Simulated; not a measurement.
# N₂ on a two-dimensional sheet of HfS₂ of the 1T type: a line through a two-coordinate scan, part 3 of 4

One line of a two-coordinate grid on N₂ on a two-dimensional sheet of HfS₂ of the 1T type (12 atoms of substrate and one adsorbate in a 2 × 2 cell): distance N13-N14 is varied, at height of the N2 axis above the plane of S5 = 1.76 Å.

DFT PBE+D3(BJ), scalar-relativistic, plane waves, PAW. Earlier steps stand in the parts before.

**7. Point (1.845 Å, 1.76 Å)**

input.yaml reads:

```yaml
crystal:
  lattice:
    - [7.2368771685, -1.0e-10, 0.0]
    - [-3.6184385842, 6.2673194721, 0.0]
    - [0.0, 0.0, 20.9110906671]
  atoms:
    - { symbol: Hf, position: [0.0, 0.0, 0.2608924336] }
    - { symbol: Hf, position: [0.0, 0.5, 0.2608924336] }
    - { symbol: Hf, position: [0.5, 0.0, 0.2608924336] }
    - { symbol: Hf, position: [0.5, 0.5, 0.2608924336] }
    - { symbol: S, position: [0.1666666667, 0.3333333333, 0.3304988141] }
    - { symbol: S, position: [0.1666666667, 0.8333333333, 0.3304988141] }
    - { symbol: S, position: [0.6666666667, 0.3333333333, 0.3304988141] }
    - { symbol: S, position: [0.6666666667, 0.8333333333, 0.3304988141] }
    - { symbol: S, position: [0.3333333333, 0.1666666667, 0.1912860531] }
    - { symbol: S, position: [0.3333333333, 0.6666666667, 0.1912860531] }
    - { symbol: S, position: [0.8333333333, 0.1666666667, 0.1912860531] }
    - { symbol: S, position: [0.8333333333, 0.6666666667, 0.1912860531] }
    - { symbol: "N", position: [0.2058612237, 0.6666666667, 0.4146646775] }
    - { symbol: "N", position: [0.460805443, 0.6666666667, 0.4146646775] }
basis:
  ecutwfc: 420
kpoints:
  mp_grid: { grid: [6, 6, 1] }
hamiltonian:
  xc: pbe
  pseudopotentials: { kind: paw, paw: { folder: soft_1 } }
  dispersion: d3bj
scf:
  occupations: { method: gaussian, width: 0.05 }
output:
  forces: true
  eigenvalues: true
efield:
  axis: 3
  dipole_correction: true
  ramp_width: 0.04
```

Command:

```sh
> dft run input.yaml --threads 2 --pin off --max-ram 6144MiB --backend cpu --events-out ev --progress --plain --runs-dir out
```

The program printed:

```text
Warning: RAYON_NUM_THREADS=2 ignored (pool sized by the plan → 2); use --threads N
Engine: dft, aarch64-unknown-linux-gnu
Pseudopotentials: kind: paw
Pseudopotential: Hf, paw, valence charge 26, recommended cutoff 420 eV (normal), <dir>
Pseudopotential: S, paw, valence charge 6, recommended cutoff 420 eV (normal), <dir>
Pseudopotential: N, paw, valence charge 5, recommended cutoff 420 eV (normal), <dir>
Functional definition: PBE
  parameter kappa = 0.804
  parameter beta = 0.06672455060314922
  exchange = pbe_x(kappa = kappa, mu = beta*pi^2/3)
  correlation = pbe_c(beta = beta)
Crystal: 14 atoms, lattice volume = 948.440 Å³
Basis set: ecut = 420 eV, 18441 PW (Γ), exchange–correlation on 100×100×288 points (8 copies of the dense FFT grid, shifted against one another)
Bands: 98, of which v1, the nominal top of the filled ones, is band 81 counted from 1 (80 counted from 0)
Symmetry: 2 space group operations
Space group: Cm (ITA 8), of the structure as read, at distance tolerance 9.8e-5 Å
k-points: 13 of 36 (time reversal used)
Non-local potential: Hf, projectors of the file, l = 0: 3, l = 1: 2, l = 2: 2, l = 3: 3
Non-local potential: S, projectors of the file, l = 0: 2, l = 1: 2, l = 2: 1
Non-local potential: N, projectors of the file, l = 0: 2, l = 1: 2, l = 2: 1
PAW form: soft (Blöchl's): semilocal exchange-correlation on the pseudo side does not see the compensation charge
PAW one-centre angular grid: Hf, 590 points (default); XC on 64 Gauss nodes
PAW one-centre angular grid: S, 110 points (default); XC on 64 Gauss nodes
PAW one-centre angular grid: N, 110 points (default); XC on 64 Gauss nodes
Initial density: superposition of atomic densities (neutral atoms: chi_scale 0, normalization atom)
Initial wavefunctions: pseudopotential atomic-orbital guess
Functional: x = pbe(κ = 0.804, μ = 0.2195149727645171), c = pbe(β = 0.06672455060314922)
SCF iter   1: F=—  HF=-70889.140184 eV  |F-HF|=—  |Δ(HF+E_count)|=         —  Δρ=2.85e-2  dr2=1.16e1  ethr=3.10e-3  p=-0.000 e·Å  D=-1.33e-6 V/Å  ΔV_dip=0.00 eV  dr2_dipole=1.84e-2  V_vac-E_F(+/−)=6.77/6.77 eV  ⟨swp⟩=7.2  Hψ=5588  notcnv=0  defer=30
efield: sawtooth ramp at fractional position 0.7830 (placed from the atoms, in the widest stretch of the axis that holds none; the zero of the levels goes with the place), width 0.0400; the density the first Hamiltonian is built on has a dipole p = -0.000 e·Å; the dipole correction subtracts the counter field D = -1.33e-6 V/Å, which shifts the + side's vacuum level by +0.00 eV against the − side's; the planar-averaged density in the ramp window peaks in size at 3.8e-6 e/Å³
preconditioner: auto → LDOS  [metal: Δε(μ)=0.014 eV  Ē_g=10.887 eV  σ=0.050 eV  W_gap=0.16  n_scr=138 (ndim 8)  ℏωp=13.7 eV  f_vac=0.669  D(μ)=4.63/eV (n_scr^D=6)  β→1.0]
SCF iter   2: F=—  HF=-70889.818038 eV  |F-HF|=—  |Δ(HF+E_count)|=   6.78e-1  Δρ=3.06e-2  dr2=1.63e1  ethr=3.10e-3  p=-0.255 e·Å  D=-4.87e-2 V/Å  ΔV_dip=1.02 eV  dr2_dipole=8.71e-5  V_vac-E_F(+/−)=6.48/5.47 eV  ⟨swp⟩=4.6  Hψ=3209  notcnv=0  defer=121
SCF iter   3: F=—  HF=-70885.983896 eV  |F-HF|=—  |Δ(HF+E_count)|=    3.83e0  Δρ=5.35e-3  dr2=7.04e-1  ethr=3.10e-3  p=-0.168 e·Å  D=-3.21e-2 V/Å  ΔV_dip=0.67 eV  dr2_dipole=6.87e-3  V_vac-E_F(+/−)=6.43/5.76 eV  ⟨swp⟩=4.1  Hψ=2839  notcnv=0  defer=128
SCF iter   4: F=—  HF=-70885.859138 eV  |F-HF|=—  |Δ(HF+E_count)|=   1.25e-1  Δρ=2.58e-3  dr2=1.11e-1  ethr=4.34e-4  p=-0.153 e·Å  D=-2.91e-2 V/Å  ΔV_dip=0.61 eV  dr2_dipole=5.91e-3  V_vac-E_F(+/−)=6.47/5.87 eV  ⟨swp⟩=3.1  Hψ=2287  notcnv=0  defer=131
SCF iter   5: F=—  HF=-70885.848730 eV  |F-HF|=—  |Δ(HF+E_count)|=   1.04e-2  Δρ=1.10e-3  dr2=2.65e-2  ethr=6.85e-5  p=-0.170 e·Å  D=-3.25e-2 V/Å  ΔV_dip=0.68 eV  dr2_dipole=2.19e-3  V_vac-E_F(+/−)=6.45/5.77 eV  ⟨swp⟩=2.0  Hψ=1903  notcnv=0  defer=132
SCF iter   6: F=—  HF=-70885.848846 eV  |F-HF|=—  |Δ(HF+E_count)|=   1.17e-4  Δρ=7.20e-4  dr2=1.42e-2  ethr=1.64e-5  p=-0.173 e·Å  D=-3.30e-2 V/Å  ΔV_dip=0.69 eV  dr2_dipole=1.81e-3  V_vac-E_F(+/−)=6.44/5.75 eV  ⟨swp⟩=2.6  Hψ=1933  notcnv=0  defer=132
SCF iter   7: F=—  HF=-70885.848744 eV  |F-HF|=—  |Δ(HF+E_count)|=   1.02e-4  Δρ=3.91e-4  dr2=3.87e-3  ethr=8.76e-6  p=-0.176 e·Å  D=-3.35e-2 V/Å  ΔV_dip=0.70 eV  dr2_dipole=5.22e-4  V_vac-E_F(+/−)=6.44/5.74 eV  ⟨swp⟩=2.7  Hψ=1924  notcnv=0  defer=132
SCF iter   8: F=—  HF=-70885.848719 eV  |F-HF|=—  |Δ(HF+E_count)|=   2.52e-5  Δρ=1.84e-4  dr2=7.86e-4  ethr=2.39e-6  p=-0.178 e·Å  D=-3.40e-2 V/Å  ΔV_dip=0.71 eV  dr2_dipole=1.32e-4  V_vac-E_F(+/−)=6.44/5.73 eV  ⟨swp⟩=2.0  Hψ=1906  notcnv=0  defer=132
SCF iter   9: F=—  HF=-70885.848764 eV  |F-HF|=—  |Δ(HF+E_count)|=   4.52e-5  Δρ=6.67e-5  dr2=9.95e-5  ethr=4.85e-7  p=-0.180 e·Å  D=-3.43e-2 V/Å  ΔV_dip=0.72 eV  dr2_dipole=1.45e-5  V_vac-E_F(+/−)=6.45/5.73 eV  ⟨swp⟩=2.0  Hψ=1932  notcnv=0  defer=132
SCF iter  10: F=—  HF=-70885.848603 eV  |F-HF|=—  |Δ(HF+E_count)|=   1.61e-4  Δρ=2.62e-5  dr2=1.31e-5  ethr=6.14e-8  p=-0.180 e·Å  D=-3.44e-2 V/Å  ΔV_dip=0.72 eV  dr2_dipole=1.41e-6  V_vac-E_F(+/−)=6.45/5.73 eV  ⟨swp⟩=2.0  Hψ=2070  notcnv=0  defer=132
SCF iter  11: F=—  HF=-70885.848605 eV  |F-HF|=—  |Δ(HF+E_count)|=   1.37e-6  Δρ=1.11e-5  dr2=2.85e-6  ethr=8.07e-9  p=-0.181 e·Å  D=-3.45e-2 V/Å  ΔV_dip=0.72 eV  dr2_dipole=3.61e-7  V_vac-E_F(+/−)=6.45/5.73 eV  ⟨swp⟩=2.0  Hψ=1961  notcnv=0  defer=132
SCF iter  12: F=—  HF=-70885.848605 eV  |F-HF|=—  |Δ(HF+E_count)|=   2.59e-7  Δρ=5.03e-6  dr2=5.18e-7  ethr=1.76e-9  p=-0.181 e·Å  D=-3.45e-2 V/Å  ΔV_dip=0.72 eV  dr2_dipole=2.51e-9  V_vac-E_F(+/−)=6.45/5.73 eV  ⟨swp⟩=2.0  Hψ=2028  notcnv=0  defer=132
SCF iter  13: F=—  HF=-70885.848605 eV  |F-HF|=—  |Δ(HF+E_count)|=   1.03e-7  Δρ=2.57e-6  dr2=1.19e-7  ethr=3.20e-10  p=-0.181 e·Å  D=-3.45e-2 V/Å  ΔV_dip=0.72 eV  dr2_dipole=1.12e-8  V_vac-E_F(+/−)=6.45/5.73 eV  ⟨swp⟩=2.0  Hψ=1926  notcnv=0  defer=132
SCF iter  14: F=-70885.848605 eV  HF=-70885.848605 eV  |F-HF|=3.24e-8  |Δ(HF+E_count)|=   1.44e-7  Δρ=1.25e-6  dr2=2.90e-8  ethr=6.17e-11  p=-0.181 e·Å  D=-3.45e-2 V/Å  ΔV_dip=0.72 eV  dr2_dipole=6.86e-10  V_vac-E_F(+/−)=6.45/5.73 eV  ⟨swp⟩=17.5  Hψ=7164  notcnv=0
SCF 1 converged in 14 iterations: F = -70885.848605 eV  dr2 = 2.90e-8
SCF converged after 14 iterations
Free energy (F): -70885.848605 eV
Harris-Foulkes:  -70885.848605 eV  (|F-HF|=3.24e-8)
Internal energy: -70885.840587 eV  (E = F + TS)
E sigma→0 (E₀):  -70885.844596 eV
Entropy (-TS):   -0.008019 eV (-0.573 meV/atom)
Fermi energy:    -1.622686 eV
Dipole field:    D = -0.034509 V/Å  (p = -0.180873 e·Å, saw-weighted, corrected)
Work function:   Φ+ = 6.4470 eV   Φ− = 5.7254 eV
Levels:          The Fermi level and band energies are counted from a zero that moves with the ramp; work functions are not
--- Per-component energies (eV) ---
  E_band       = -2615.348119
  E_kinetic    = 2693.782750
  E_local      = -150369.407497  (includes V_loc(G=0)·N_el)
  E_nonlocal   = 593.904146
  E_hartree    = 73318.457980
  E_xc         = -1885.560891
  E_vxc        = -1816.767964  (∫ρ·V_xc dr)
  E_paw        = -35910.279285  (= ΣΔE_a)
  E_vpaw       = -349.958588  (= ΣTr[D̂ρ^β])
  E_aug_tail   = 0.001729  (compensation charges beyond the density's cutoff)
  E_efield     = 0.003121  (sawtooth field / dipole correction)
  E_vefield    = -3.803659  (∫n·V_field dr)
  E_ewald      = 40676.284501
  E_disp       = -3.027142  (pairwise vdW)
  E_smearing   = -0.008019  (= −TS)
  E_closure    = 0.000000  (closes the sum)
  Σ components = -70885.848605   (vs F -70885.848605, Δ=0.00e0)
--- Forces (eV/Å), atoms counted from 1 ---
  atom   1  Hf     0.00000000     0.42882796    -0.28131478
  atom   2  Hf     0.01329016    -0.40008190    -0.32037414
  atom   3  Hf    -0.00000000    -0.15963037     0.09175494
  atom   4  Hf    -0.01329016    -0.40008190    -0.32037414
  atom   5  S     -0.00000000    -0.41056597    -0.36354360
  atom   6  S      0.67629925    -0.04614445     0.35318727
  atom   7  S      0.00000000     0.04822253     0.04070925
  atom   8  S     -0.67629925    -0.04614445     0.35318727
  atom   9  S     -0.14561016     0.11013632    -0.05985375
  atom  10  S      0.00000000     0.08953728     0.05646214
  atom  11  S      0.14561016     0.11013632    -0.05985375
  atom  12  S     -0.00000000    -0.01282460     0.17934729
  atom  13  N      7.80077394     0.34430827     0.16533518
  atom  14  N     -7.80077394     0.34430827     0.16533518
  max |Σ_I F_I| component: 4.38e-6 eV/Å
--- Band table (eV; the first three rows and the last of 13) ---
  k-point 0: bands = ["-64.1779", "-64.1743", "-64.1377", "-64.0114", "-32.9161", "-32.8907", "-32.8787", "-32.8223", "-32.7928", "-32.7879", "-32.7556", "-32.7437", "-32.7222", "-32.6599", "-32.6244", "-32.6145", "-16.3701", "-15.0044", "-14.7908", "-14.2757", "-14.2451", "-14.2128", "-14.1617", "-14.1084", "-14.1023", "-14.1001", "-14.0944", "-14.0912", "-14.0899", "-14.0890", "-14.0884", "-14.0880", "-14.0830", "-14.0754", "-14.0715", "-14.0689", "-14.0644", "-14.0599", "-14.0584", "-14.0536", "-14.0471", "-13.9814", "-13.9678", "-13.9576", "-13.9567", "-13.9382", "-13.9350", "-13.9190", "-13.9169", "-13.5311", "-13.4787", "-13.3967", "-13.3109", "-12.2329", "-7.2620", "-7.1333", "-7.0891", "-6.6217", "-5.6279", "-5.5310", "-5.4020", "-5.2774", "-5.0143", "-4.8865", "-4.8243", "-4.7580", "-4.7239", "-4.7031", "-4.5996", "-4.4500", "-3.9077", "-3.8625", "-3.6385", "-3.4856", "-3.3984", "-3.3771", "-3.2196", "-2.5963", "-2.4264", "-2.4038", "-1.7057", "-1.7009", "-1.0249", "-0.8422", "-0.6581", "-0.1881", "-0.1618", "-0.1478", "0.5996", "1.7748", "1.9311", "1.9564", "1.9573", "2.0260", "2.0510", "2.0587", "3.1952", "3.4432"]
  k-point 1: bands = ["-64.1778", "-64.1743", "-64.1377", "-64.0114", "-32.9084", "-32.8814", "-32.8702", "-32.8204", "-32.7931", "-32.7898", "-32.7595", "-32.7466", "-32.7309", "-32.6662", "-32.6274", "-32.6162", "-16.3600", "-14.9468", "-14.7874", "-14.2841", "-14.2511", "-14.2172", "-14.1639", "-14.1439", "-14.1081", "-14.1022", "-14.1001", "-14.0940", "-14.0910", "-14.0893", "-14.0889", "-14.0880", "-14.0828", "-14.0807", "-14.0754", "-14.0695", "-14.0603", "-14.0602", "-14.0549", "-14.0476", "-14.0341", "-13.9779", "-13.9551", "-13.9539", "-13.9381", "-13.9352", "-13.9193", "-13.9164", "-13.8890", "-13.5446", "-13.5045", "-13.4562", "-13.3575", "-12.2369", "-7.1222", "-6.9822", "-6.9516", "-6.5280", "-5.7178", "-5.5717", "-5.4833", "-5.3020", "-5.0153", "-5.0132", "-4.8433", "-4.7022", "-4.6726", "-4.6495", "-4.5866", "-4.4135", "-3.9456", "-3.9166", "-3.7786", "-3.7119", "-3.4843", "-3.4253", "-3.1084", "-2.9706", "-2.5785", "-2.5165", "-1.7295", "-1.5555", "-0.7383", "-0.7219", "-0.6470", "-0.1663", "-0.1076", "0.1174", "0.7514", "1.6680", "1.7813", "1.8219", "1.9132", "1.9836", "1.9988", "2.0190", "3.0267", "3.4356"]
  k-point 2: bands = ["-64.1777", "-64.1743", "-64.1378", "-64.0114", "-32.8928", "-32.8553", "-32.8472", "-32.8155", "-32.7956", "-32.7949", "-32.7771", "-32.7539", "-32.7466", "-32.6824", "-32.6315", "-32.6197", "-16.3403", "-14.7841", "-14.7807", "-14.3586", "-14.2479", "-14.2256", "-14.1886", "-14.1677", "-14.1080", "-14.1022", "-14.1020", "-14.0994", "-14.0937", "-14.0904", "-14.0892", "-14.0885", "-14.0878", "-14.0824", "-14.0753", "-14.0696", "-14.0610", "-14.0602", "-14.0487", "-14.0407", "-14.0390", "-13.9678", "-13.9486", "-13.9387", "-13.9357", "-13.9255", "-13.9152", "-13.9148", "-13.7761", "-13.5935", "-13.5736", "-13.5309", "-13.4630", "-12.2449", "-6.8554", "-6.6224", "-6.5882", "-6.2094", "-5.7734", "-5.6797", "-5.6275", "-5.4812", "-5.1439", "-5.0304", "-4.8353", "-4.7784", "-4.6572", "-4.6389", "-4.5228", "-4.3742", "-4.3693", "-4.2556", "-3.9609", "-3.8228", "-3.7404", "-3.4127", "-3.3592", "-2.9279", "-2.9178", "-2.6168", "-1.6426", "-1.3718", "-0.6322", "-0.6164", "-0.2019", "-0.0724", "0.1266", "0.6157", "1.1111", "1.2748", "1.3150", "1.5331", "1.7846", "1.8309", "1.9840", "1.9867", "2.7235", "3.2231"]
  k-point 12: bands = ["-64.1761", "-64.1760", "-64.1377", "-64.0114", "-32.8715", "-32.8487", "-32.8321", "-32.8176", "-32.8079", "-32.8014", "-32.7905", "-32.7654", "-32.7322", "-32.6719", "-32.6453", "-32.6293", "-16.3167", "-14.9986", "-14.4880", "-14.3369", "-14.2741", "-14.2030", "-14.1961", "-14.1697", "-14.1574", "-14.1050", "-14.1049", "-14.0935", "-14.0930", "-14.0919", "-14.0912", "-14.0883", "-14.0881", "-14.0720", "-14.0656", "-14.0613", "-14.0600", "-14.0585", "-14.0481", "-14.0251", "-13.9958", "-13.9905", "-13.9416", "-13.9383", "-13.9347", "-13.9246", "-13.9142", "-13.8961", "-13.7744", "-13.6914", "-13.5830", "-13.5421", "-13.5084", "-12.2980", "-6.5945", "-6.3248", "-6.2016", "-6.0677", "-5.9104", "-5.7480", "-5.6421", "-5.5991", "-5.3220", "-5.2097", "-4.9874", "-4.9030", "-4.8285", "-4.6877", "-4.5777", "-4.4282", "-4.3034", "-4.2085", "-4.1034", "-3.8843", "-3.6564", "-3.4363", "-3.3122", "-3.0975", "-2.8931", "-2.5446", "-1.8637", "-1.3947", "-0.5694", "-0.3358", "-0.1343", "0.1508", "0.4134", "0.5551", "0.8251", "0.9708", "1.2986", "1.4817", "1.7186", "1.8422", "2.0455", "2.1323", "2.8937", "2.9605"]
```

Wall time 2.3 min (2 threads of Arm Neoverse N1, shared host); peak memory 1.7 GiB.

Read from this run: work function 6.45 eV (top face), 5.73 eV (bottom face); dipole along +c -0.181 e·Å per cell.

**8. The run at (2.199 Å, 1.76 Å)**

Changes to input.yaml since step 7:

```diff
@@ -18,4 +18,4 @@
     - { symbol: S, position: [0.8333333333, 0.6666666667, 0.1912860531] }
-    - { symbol: "N", position: [0.2058612237, 0.6666666667, 0.4146646775] }
-    - { symbol: "N", position: [0.460805443, 0.6666666667, 0.4146646775] }
+    - { symbol: "N", position: [0.1814031604, 0.6666666667, 0.4146646775] }
+    - { symbol: "N", position: [0.4852635063, 0.6666666667, 0.4146646775] }
 basis:
```

Command:

```sh
> dft run input.yaml --threads 2 --pin off --max-ram 6144MiB --backend cpu --events-out ev --progress --plain --runs-dir out
```

The program printed, shortened:

```text
[...]
SCF converged after 15 iterations
Free energy (F): -70884.057852 eV
[...]
E sigma→0 (E₀):  -70884.045644 eV
Entropy (-TS):   -0.024415 eV (-1.744 meV/atom)
Fermi energy:    -1.519741 eV
Dipole field:    D = -0.044277 V/Å  (p = -0.232072 e·Å, saw-weighted, corrected)
Work function:   Φ+ = 6.4580 eV   Φ− = 5.5321 eV
[...]
  atom   2  Hf     0.18200029    -0.60531841     0.09030194
  atom   3  Hf     0.00000000     0.21651295    -0.26490379
  atom   4  Hf    -0.18200029    -0.60531841     0.09030194
  atom   5  S     -0.00000000    -0.36831259    -0.45170195
  atom   6  S      1.14983352    -0.70445293     1.89283230
  atom   7  S      0.00000000     0.01835814    -0.01274639
  atom   8  S     -1.14983352    -0.70445293     1.89283230
[...]
--- Band table (eV; the first three rows and the last of 13) ---
[...]
```

Wall time 2.3 min (2 threads of Arm Neoverse N1, shared host); peak memory 1.7 GiB.

Read from this run: work function 6.46 eV (top face), 5.53 eV (bottom face); dipole along +c -0.232 e·Å per cell.

(Continued in part 4 of 4.)
